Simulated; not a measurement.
**Yb3TiAs3: one candidate of a structure search**

The task: take a trial cell of Yb3TiAs3 to zero force and stress.

Method: DFT PBE, scalar-relativistic, plane waves, PAW.

## Step 1: The starting structure

The structure is cubic, space group Pm-3m (No. 221). Conventional cell: a = 5.413 Å, b = 5.413 Å, c = 5.413 Å, α = 90.00°, β = 90.00°, γ = 90.00°. Around Yb (site symmetry 4/mmm) lie 2 Ti at 2.71 Å and 4 As at 2.71 Å. Ti (site symmetry m-3m) is surrounded by 6 Yb at 2.71 Å. Around As (site symmetry 4/mmm) lie 4 Yb at 2.71 Å.

As a file:

```
Yb Ti As
1.0
     5.41253    0.00000    0.00000
     0.00000    5.41253    0.00000
     0.00000    0.00000    5.41253
Yb Ti As
3 1 3
Cartesian
  2.7063 2.7063 0.0000
  0.0000 2.7063 2.7063
  2.7063 0.0000 2.7063
  2.7063 2.7063 2.7063
  2.7063 0.0000 0.0000
  0.0000 2.7063 0.0000
  0.0000 0.0000 2.7063
```

A structure generator made this guess: species swapped into a database cell of Ce3GaBr3 (Pm-3m, No. 221), with Yb on the Ce sites, Ti on the Ga sites and As on the Br sites. The dimensions are guesses.

## Step 2: The guess as it stands, on a coarse mesh

The input, input.yaml:

```yaml
crystal:
  lattice:
    - [5.41252633, 0.0, 0.0]
    - [0.0, 5.41252633, 0.0]
    - [0.0, 0.0, 5.41252633]
  atoms:
    - { symbol: Yb, position: [0.5, 0.5, 0.0] }
    - { symbol: Yb, position: [0.0, 0.5, 0.5] }
    - { symbol: Yb, position: [0.5, 0.0, 0.5] }
    - { symbol: Ti, position: [0.5, 0.5, 0.5] }
    - { symbol: As, position: [0.5, 0.0, 0.0] }
    - { symbol: As, position: [0.0, 0.5, 0.0] }
    - { symbol: As, position: [0.0, 0.0, 0.5] }
basis:
  ecutwfc: 420
kpoints:
  mp_grid: { grid: [4, 4, 4] }
hamiltonian:
  xc: pbe
scf:
  occupations: { method: gaussian, width: 0.1 }
  lower_state_search: "off"
output:
  forces: true
  stress: true
  eigenvalues: true
```

Started as:

```bash
> dft run input.yaml --threads 1 --pin off --max-ram 2048MiB --backend cpu --events-out ev --progress --plain --runs-dir out
```

Standard output, shortened:

```text
Warning: RAYON_NUM_THREADS=1 ignored (pool sized by the plan → 1); use --threads N
[...]
Pseudopotentials: kind: paw
Pseudopotential: Yb, paw, valence charge 24, recommended cutoff 420 eV (normal), Yb.paw
Pseudopotential: Ti, paw, valence charge 12, recommended cutoff 420 eV (normal), Ti.paw
Pseudopotential: As, paw, valence charge 15, recommended cutoff 420 eV (normal), As.paw
Functional definition: PBE
[...]
Crystal: 7 atoms, lattice volume = 158.562 Å³
Basis set: ecut = 420 eV, 3071 PW (Γ), exchange–correlation on 80×80×80 points (8 copies of the dense FFT grid, shifted against one another)
Bands: 78, of which v1, the nominal top of the filled ones, is band 65 counted from 1 (64 counted from 0)
Symmetry: 48 space group operations
Space group: Pm-3m (ITA 221), of the structure as read, at distance tolerance 5.4e-5 Å
k-points: 10 of 64
[...]
SCF iter   1: F=—  HF=-58451.718801 eV  |F-HF|=—  |Δ(HF+E_count)|=         —  Δρ=3.05e-2  dr2=2.10e0  ethr=1.77e-3  ⟨swp⟩=6.0  Hψ=3134  notcnv=0  defer=2
[...]
SCF iter  15: F=-58451.588655 eV  HF=-58451.588655 eV  |F-HF|=3.71e-10  |Δ(HF+E_count)|=   6.00e-9  Δρ=1.15e-6  dr2=1.88e-9  ethr=7.75e-11  ⟨swp⟩=11.0  Hψ=3837  notcnv=0
[...]
SCF converged after 15 iterations
Free energy (F): -58451.588655 eV
[...]
E sigma→0 (E₀):  -58451.561805 eV
Entropy (-TS):   -0.053701 eV (-7.672 meV/atom)
Fermi energy:    12.490771 eV
[...]
--- Forces (eV/Å), atoms counted from 1 ---
  atom   1  Yb     0.00000000    -0.00000000     0.00000000
  atom   2  Yb     0.00000000    -0.00000000     0.00000000
  atom   3  Yb     0.00000000    -0.00000000     0.00000000
  atom   4  Ti     0.00000000     0.00000000     0.00000000
  atom   5  As    -0.00000000    -0.00000000    -0.00000000
  atom   6  As    -0.00000000    -0.00000000    -0.00000000
  atom   7  As    -0.00000000     0.00000000     0.00000000
[...]
--- Stress (GPa, compression-positive) ---
        9.696312       0.000000       0.000000
        0.000000       9.696312       0.000000
        0.000000       0.000000       9.696312
  P = ⅓ Tr σ = 9.6963 GPa (96.963 kbar)
--- Band table (eV; the first three rows and the last of 10) ---
[...]
```

It took 13 s on 1 thread of Arm Neoverse V1, shared host; peak memory 0.48 GiB.

Read-out: pressure 9.7 GPa, largest force 0.00 eV/Å, gap on this mesh none (metal). A cheap, loose relaxation comes first.

## Step 3: Rough relaxation on the coarse mesh

input.yaml, as its differences from that of step 2:

```diff
@@ -26 +26,6 @@
   eigenvalues: true
+relax:
+  adjacent_minimum: "off"
+  f_tol: 0.04
+  max_steps: 70
+  cell: { stress_tol: 0.4 }
```

Started as:

```bash
> dft run input.yaml --threads 1 --pin off --max-ram 2048MiB --backend cpu --events-out ev --progress --plain --runs-dir out
```

Standard output:

```text
Warning: RAYON_NUM_THREADS=1 ignored (pool sized by the plan → 1); use --threads N
Engine: dft, aarch64-unknown-linux-gnu
Pseudopotentials: kind: paw
Pseudopotential: Yb, paw, valence charge 24, recommended cutoff 420 eV (normal), Yb.paw
Pseudopotential: Ti, paw, valence charge 12, recommended cutoff 420 eV (normal), Ti.paw
Pseudopotential: As, paw, valence charge 15, recommended cutoff 420 eV (normal), As.paw
Functional definition: PBE
  parameter kappa = 0.804
  parameter beta = 0.06672455060314922
  exchange = pbe_x(kappa = kappa, mu = beta*pi^2/3)
  correlation = pbe_c(beta = beta)
Crystal: 7 atoms, lattice volume = 158.562 Å³
Basis set: ecut = 420 eV, 3071 PW (Γ), exchange–correlation on 80×80×80 points (8 copies of the dense FFT grid, shifted against one another)
Bands: 78, of which v1, the nominal top of the filled ones, is band 65 counted from 1 (64 counted from 0)
Symmetry: 48 space group operations
Space group: Pm-3m (ITA 221), of the structure as read, at distance tolerance 5.4e-5 Å
k-points: 10 of 64
Non-local potential: Yb, projectors of the file, l = 0: 3, l = 1: 2, l = 2: 2, l = 3: 3
Non-local potential: Ti, projectors of the file, l = 0: 3, l = 1: 2, l = 2: 3, l = 3: 1
Non-local potential: As, projectors of the file, l = 0: 2, l = 1: 2, l = 2: 3, l = 3: 1
PAW form: soft (Blöchl's): semilocal exchange-correlation on the pseudo side does not see the compensation charge
PAW one-centre angular grid: Yb, 590 points (default); XC on 64 Gauss nodes
PAW one-centre angular grid: Ti, 590 points (default); XC on 64 Gauss nodes
PAW one-centre angular grid: As, 590 points (default); XC on 64 Gauss nodes
Initial density: superposition of atomic densities (neutral atoms: chi_scale 0, normalization atom), corrected by the library's trained network
Initial wavefunctions: pseudopotential atomic-orbital guess
Functional: x = pbe(κ = 0.804, μ = 0.2195149727645171), c = pbe(β = 0.06672455060314922)
SCF iter   1: F=—  HF=-58451.718801 eV  |F-HF|=—  |Δ(HF+E_count)|=         —  Δρ=3.05e-2  dr2=2.10e0  ethr=1.77e-3  ⟨swp⟩=6.0  Hψ=3134  notcnv=0  defer=2
preconditioner: auto → LDOS  [metal: Δε(μ)=0.042 eV  Ē_g=9.225 eV  σ=0.100 eV  W_gap=0.23  n_scr=56 (ndim 8)  ℏωp=27.2 eV  f_vac=0.034  D(μ)=6.19/eV (n_scr^D=56)  β→1.0]
SCF iter   2: F=—  HF=-58454.258143 eV  |F-HF|=—  |Δ(HF+E_count)|=    2.54e0  Δρ=2.38e-1  dr2=8.80e1  ethr=1.63e-3  ⟨swp⟩=3.7  Hψ=1743  notcnv=0  defer=50  recentre
SCF iter   3: F=—  HF=-58451.673651 eV  |F-HF|=—  |Δ(HF+E_count)|=    2.58e0  Δρ=2.49e-2  dr2=1.28e0  ethr=1.63e-3  ⟨swp⟩=3.0  Hψ=1702  notcnv=0  defer=9
SCF iter   4: F=—  HF=-58451.613491 eV  |F-HF|=—  |Δ(HF+E_count)|=   6.02e-2  Δρ=1.47e-2  dr2=4.54e-1  ethr=9.89e-4  ⟨swp⟩=2.0  Hψ=1001  notcnv=0  defer=17
SCF iter   5: F=—  HF=-58451.591527 eV  |F-HF|=—  |Δ(HF+E_count)|=   2.20e-2  Δρ=4.50e-3  dr2=4.25e-2  ethr=3.52e-4  ⟨swp⟩=1.6  Hψ=803  notcnv=0  defer=17
SCF iter   6: F=—  HF=-58451.590415 eV  |F-HF|=—  |Δ(HF+E_count)|=   1.11e-3  Δρ=3.91e-3  dr2=3.09e-2  ethr=3.29e-5  ⟨swp⟩=1.8  Hψ=867  notcnv=0  defer=17
SCF iter   7: F=—  HF=-58451.589380 eV  |F-HF|=—  |Δ(HF+E_count)|=   1.04e-3  Δρ=2.49e-3  dr2=1.21e-2  ethr=2.40e-5  ⟨swp⟩=1.0  Hψ=730  notcnv=0  defer=17
SCF iter   8: F=—  HF=-58451.588700 eV  |F-HF|=—  |Δ(HF+E_count)|=   6.80e-4  Δρ=6.75e-4  dr2=7.36e-4  ethr=9.39e-6  ⟨swp⟩=1.4  Hψ=739  notcnv=0  defer=17
SCF iter   9: F=—  HF=-58451.588747 eV  |F-HF|=—  |Δ(HF+E_count)|=   4.70e-5  Δρ=6.05e-4  dr2=6.00e-4  ethr=5.70e-7  ⟨swp⟩=2.0  Hψ=1130  notcnv=0  defer=17
SCF iter  10: F=—  HF=-58451.588715 eV  |F-HF|=—  |Δ(HF+E_count)|=   3.25e-5  Δρ=1.46e-4  dr2=4.09e-5  ethr=4.65e-7  ⟨swp⟩=1.1  Hψ=732  notcnv=0  defer=17
SCF iter  11: F=—  HF=-58451.588654 eV  |F-HF|=—  |Δ(HF+E_count)|=   6.09e-5  Δρ=1.26e-4  dr2=2.89e-5  ethr=3.17e-8  ⟨swp⟩=2.0  Hψ=915  notcnv=0  defer=17
SCF iter  12: F=—  HF=-58451.588655 eV  |F-HF|=—  |Δ(HF+E_count)|=   6.71e-7  Δρ=4.29e-5  dr2=2.77e-6  ethr=2.24e-8  ⟨swp⟩=1.3  Hψ=733  notcnv=0  defer=17
SCF iter  13: F=—  HF=-58451.588655 eV  |F-HF|=—  |Δ(HF+E_count)|=   6.45e-7  Δρ=2.47e-5  dr2=1.05e-6  ethr=2.15e-9  ⟨swp⟩=2.0  Hψ=1267  notcnv=0  defer=17
SCF iter  14: F=—  HF=-58451.588655 eV  |F-HF|=—  |Δ(HF+E_count)|=   2.73e-8  Δρ=1.10e-5  dr2=1.99e-7  ethr=8.17e-10  ⟨swp⟩=1.0  Hψ=730  notcnv=0  defer=17
SCF iter  15: F=-58451.588655 eV  HF=-58451.588655 eV  |F-HF|=3.71e-10  |Δ(HF+E_count)|=   6.00e-9  Δρ=1.15e-6  dr2=1.88e-9  ethr=7.75e-11  ⟨swp⟩=11.0  Hψ=3837  notcnv=0
SCF 1 converged in 15 iterations: F = -58451.588655 eV  dr2 = 1.88e-9
relax step   1: F+E_penalty+E_count = -58451.58865536 eV  Δ(F+E_penalty+E_count) = +0.000e0 eV  max|allowed force component| = 8.227e-29 eV/Å  Δτ_max = 0.0000 Å  P = +9.696 GPa  Ω = 158.562 Å³  (15 SCF iters, dr2 threshold 1.00e-7 eV, accepted)
[... 23 lines left out ...]
relax step   2: F+E_penalty+E_count = -58452.32378514 eV  Δ(F+E_penalty+E_count) = -7.351e-1 eV  max|allowed force component| = 2.383e-28 eV/Å  Δτ_max = 0.0000 Å  P = +1.014 GPa  Ω = 182.901 Å³  energy of the carried Pulay correction = -2.807e-3 eV  (17 SCF iters, dr2 threshold 7.00e-7 eV, accepted)
[... 18 lines left out ...]
relax step   3: F+E_penalty+E_count = -58452.33617138 eV  Δ(F+E_penalty+E_count) = -1.239e-2 eV  max|allowed force component| = 3.745e-29 eV/Å  Δτ_max = 0.0000 Å  P = +0.223 GPa  Ω = 186.234 Å³  energy of the carried Pulay correction = -3.160e-3 eV  (13 SCF iters, dr2 threshold 7.00e-7 eV, accepted)
[... 15 lines left out ...]
relax step   4: F+E_penalty+E_count = -58452.34118348 eV  Δ(F+E_penalty+E_count) = -5.012e-3 eV  max|allowed force component| = 3.197e-29 eV/Å  Δτ_max = 0.0000 Å  P = +0.265 GPa  Ω = 186.234 Å³  stress off target by 2.65e-1 GPa  SCF on the basis re-selected at this cell (its energy is not comparable with the rows above)  (11 SCF iters)
basis re-selected at this cell: Δ(F+E_penalty+E_count) = -5.012e-3 eV, ΔP = +0.042 GPa vs the last step (what re-selecting the basis moved, of the pressure what is left beyond the Pulay correction that the steps carried, after the strain that the cell walked since its last selection, with what the two solves' SCF thresholds leave and, on support functions, any second-order correction that the steps lacked; it is no measure of the basis error at this ecutwfc). This SCF's stress stands 2.65e-1 GPa from its target on what of the cell is left free (relax.cell.stress_tol is 4.00e-1 GPa) and its largest allowed force component is 3.20e-29 eV/Å (relax.f_tol is 4.00e-2 eV/Å): within both
SCF converged after 11 iterations
Free energy (F): -58452.341183 eV
Harris-Foulkes:  -58452.341183 eV  (|F-HF|=5.46e-10)
Internal energy: -58452.274608 eV  (E = F + TS)
E sigma→0 (E₀):  -58452.307896 eV
Entropy (-TS):   -0.066575 eV (-9.511 meV/atom)
Fermi energy:    10.138681 eV
--- Per-component energies (eV) ---
  E_band       = -909.889213
  E_kinetic    = 1672.326904
  E_local      = -25782.575348  (includes V_loc(G=0)·N_el)
  E_nonlocal   = -406.097492
  E_hartree    = 11832.954805
  E_xc         = -834.638850
  E_vxc        = -982.256816  (∫ρ·V_xc dr)
  E_paw        = -28584.980760  (= ΣΔE_a)
  E_vpaw       = 922.803485  (= ΣTr[D̂ρ^β])
  E_aug_tail   = 0.000174  (compensation charges beyond the density's cutoff)
  E_ewald      = -16349.264042
  E_smearing   = -0.066575  (= −TS)
  E_closure    = -0.000000  (closes the sum)
  Σ components = -58452.341183   (vs F -58452.341183, Δ=0.00e0)
--- Forces (eV/Å), atoms counted from 1 ---
  atom   1  Yb     0.00000000     0.00000000     0.00000000
  atom   2  Yb     0.00000000    -0.00000000     0.00000000
  atom   3  Yb     0.00000000     0.00000000     0.00000000
  atom   4  Ti    -0.00000000    -0.00000000     0.00000000
  atom   5  As    -0.00000000    -0.00000000     0.00000000
  atom   6  As     0.00000000     0.00000000     0.00000000
  atom   7  As     0.00000000     0.00000000     0.00000000
  max |Σ_I F_I| component: 4.13e-29 eV/Å
--- Stress (GPa, compression-positive) ---
        0.264972       0.000000      -0.000000
        0.000000       0.264972      -0.000000
       -0.000000      -0.000000       0.264972
  P = ⅓ Tr σ = 0.2650 GPa (2.650 kbar)
--- Band table (eV; the first three rows and the last of 10) ---
  k-point 0: bands = ["-46.6721", "-41.1908", "-41.1871", "-41.1871", "-24.9766", "-24.9763", "-24.9763", "-24.9354", "-24.9354", "-24.9354", "-24.9338", "-24.9338", "-24.9338", "-24.8359", "-24.8359", "-24.8357", "-24.8191", "-24.8191", "-24.8191", "-23.0187", "-23.0187", "-23.0187", "-13.5956", "-13.5956", "-13.5956", "-13.4005", "-13.4005", "-13.4005", "-13.3992", "-13.3992", "-13.3992", "-0.5721", "0.3288", "0.3288", "7.5165", "7.9400", "7.9400", "7.9400", "9.0664", "9.0664", "9.0664", "9.2996", "9.2996", "9.2996", "9.3177", "9.3177", "9.3177", "9.4203", "9.4203", "9.4203", "9.4443", "9.4443", "9.4443", "9.4575", "9.4575", "9.4575", "9.5072", "9.5437", "9.5437", "9.5437", "9.5632", "9.5632", "9.6322", "9.6322", "10.1559", "10.1559", "10.1559", "10.8905", "10.8905", "10.8905", "13.0845", "13.0845", "13.0845", "14.1220", "14.1220", "14.3439", "14.3439", "14.3439"]
[... 3 lines left out ...]
--- Relaxed structure (3 steps of the walk, 3 accepted, 1 SCFs on fresh bases) ---
  F+E_penalty+E_count = -58452.34118348 eV   max|allowed force component| = 3.197e-29 eV/Å   (the final SCF, on the basis selected at the relaxed cell)
  cell:  # Å, volume = 186.2342 Å³
    - [5.710662673613723, 5.055566104016494e-34, -1.7975346147614196e-33]
    - [2.4876595115001794e-34, 5.710662673613723, 0.0]
    - [-2.054325274013051e-33, 0.0, 5.710662673613723]
  atoms:
    - { symbol: Yb, position: [0.5, 0.5, -3.2671875816167e-46] }
    - { symbol: Yb, position: [7.96013477018498e-46, 0.5, 0.5] }
    - { symbol: Yb, position: [0.5, 2.6583852359518996e-46, 0.5] }
    - { symbol: Ti, position: [0.5, 0.5, 0.5] }
    - { symbol: As, position: [0.5, 1.6412378978792137e-45, -1.325691296205729e-46] }
    - { symbol: As, position: [-7.519930422432796e-46, 0.5, 2.928026097293954e-47] }
    - { symbol: As, position: [1.076461332519052e-45, 3.764054601389728e-46, 0.5] }
```

Wall time 68 s (1 thread of Arm Neoverse V1, shared host); peak memory 0.53 GiB.

The steps of the relaxation:

```
step  energy from step 1 (eV/cell)  largest force component (eV/Å)  pressure (GPa)  volume (Å³)
   1                        0.0000                          0.0000            9.70       158.56
   2                       -0.7351                          0.0000            1.01       182.90
   3                       -0.7475                          0.0000            0.22       186.23
   4                       -0.7525                          0.0000            0.26       186.23
```

Step 1 is the start. Step 4 repeats the geometry before it on a plane-wave basis chosen anew for that cell, so its energy need not be comparable with the rows above.

|  | before | after | change |
| --- | --- | --- | --- |
| a (Å) | 5.413 | 5.711 | +5.5 % |
| b (Å) | 5.413 | 5.711 | +5.5 % |
| c (Å) | 5.413 | 5.711 | +5.5 % |
| volume (Å³/atom) | 22.65 | 26.60 | +17.5 % |
| shortest distance (Å) | 2.706 | 2.855 | +5.5 % |
| space group (0.01 Å) | Pm-3m | Pm-3m | same |

Forces and stress were held to the start's 48 operations: a distortion of lower symmetry was not tested.

## Step 4: Spin check on a coarse mesh

The input, input.yaml:

```yaml
crystal:
  lattice:
    - [5.7106626736, 0.0, 0.0]
    - [0.0, 5.7106626736, 0.0]
    - [0.0, 0.0, 5.7106626736]
  atoms:
    - { symbol: Yb, position: [0.5, 0.5, 0.0], spin: 1.0 }
    - { symbol: Yb, position: [0.0, 0.5, 0.5], spin: 1.0 }
    - { symbol: Yb, position: [0.5, 0.0, 0.5], spin: 1.0 }
    - { symbol: Ti, position: [0.5, 0.5, 0.5], spin: 1.0 }
    - { symbol: As, position: [0.5, 0.0, 0.0] }
    - { symbol: As, position: [0.0, 0.5, 0.0] }
    - { symbol: As, position: [0.0, 0.0, 0.5] }
basis:
  ecutwfc: 420
kpoints:
  mp_grid: { grid: [4, 4, 4] }
hamiltonian:
  xc: pbe
scf:
  occupations: { method: gaussian, width: 0.1 }
  lower_state_search: "off"
output:
  forces: true
  stress: true
  eigenvalues: true
  populations: true
magnetization:
  spin_polarized: true
```

Started as:

```bash
> dft run input.yaml --threads 1 --pin off --max-ram 2048MiB --backend cpu --events-out ev --progress --plain --runs-dir out
```

Standard output, shortened:

```text
[...]
SCF converged after 33 iterations
Magnetization: 1.5607 μB (65.2804 up, 63.7196 down)
Absolute magnetization: 2.1841 μB (∫|ρ↑−ρ↓|, with the PAW one-centre terms)
Spin contamination: 0.2305 ħ² per cell (⟨S²⟩ above its minimum at these occupations)
Per-site moments (μB) at R_I (Å): [(-0.03314233101799489, 1.17782417643), (-0.0331423310179948, 1.17782417643), (-0.033142331017994915, 1.17782417643), (1.2526950332406444, 1.17782417643), (-0.011955187317744071, 1.17782417643), (-0.0119551873177443, 1.17782417643), [...]
Free energy (F): -58452.503964 eV
[...]
E sigma→0 (E₀):  -58452.486710 eV
Entropy (-TS):   -0.034509 eV (-4.930 meV/atom)
Fermi energy:    10.133353 eV
[...]
--- Forces (eV/Å), atoms counted from 1 ---
  atom   1  Yb     0.00000000     0.00000000     0.00000000
  atom   2  Yb     0.00000000     0.00000000     0.00000000
  atom   3  Yb    -0.00000000    -0.00000000    -0.00000000
  atom   4  Ti     0.00000000     0.00000000    -0.00000000
  atom   5  As    -0.00000000     0.00000000     0.00000000
  atom   6  As     0.00000000     0.00000000    -0.00000000
  atom   7  As    -0.00000000     0.00000000     0.00000000
[...]
--- Stress (GPa, compression-positive) ---
        0.759505       0.000000       0.000000
        0.000000       0.759505       0.000000
        0.000000       0.000000       0.759505
  P = ⅓ Tr σ = 0.7595 GPa (7.595 kbar)
--- Band table (eV; the first three rows and the last of 20) ---
[...]
--- Löwdin populations: 7 sites ---
  site symbol       q [e]    m [muB]
     0     Yb     24.2696     0.0442
     1     Yb     24.2696     0.0442
     2     Yb     24.2696     0.0442
     3     Ti     11.3500     1.4934
     4     As     14.8930    -0.0255
     5     As     14.8930    -0.0255
     6     As     14.8930    -0.0255
  spilling = 0.001257 (of n_electrons = 129.000000)
```

Run time: 75 s. Hardware: 1 thread of Arm Neoverse V1, shared host; peak memory 0.63 GiB.

Per atom:

```
atom  moment in the atom's sphere (μB)  Löwdin electrons
 Yb1                             -0.03             24.27
 Yb2                             -0.03             24.27
 Yb3                             -0.03             24.27
 Ti4                              1.25             11.35
 As5                             -0.01             14.89
 As6                             -0.01             14.89
 As7                             -0.01             14.89
```

The Löwdin counts miss 0.16 of the 129 electrons, which the atomic orbitals do not span, so they are no charges.

The same cell is solved with trial moments on Ti and Yb. The largest site moment that stays is 1.25 μB and the cell's total 1.56 μB. The workflow keeps spin only above 0.25 μB on a site, so spin is kept from here on.

(Continued in part 2 of 2.)
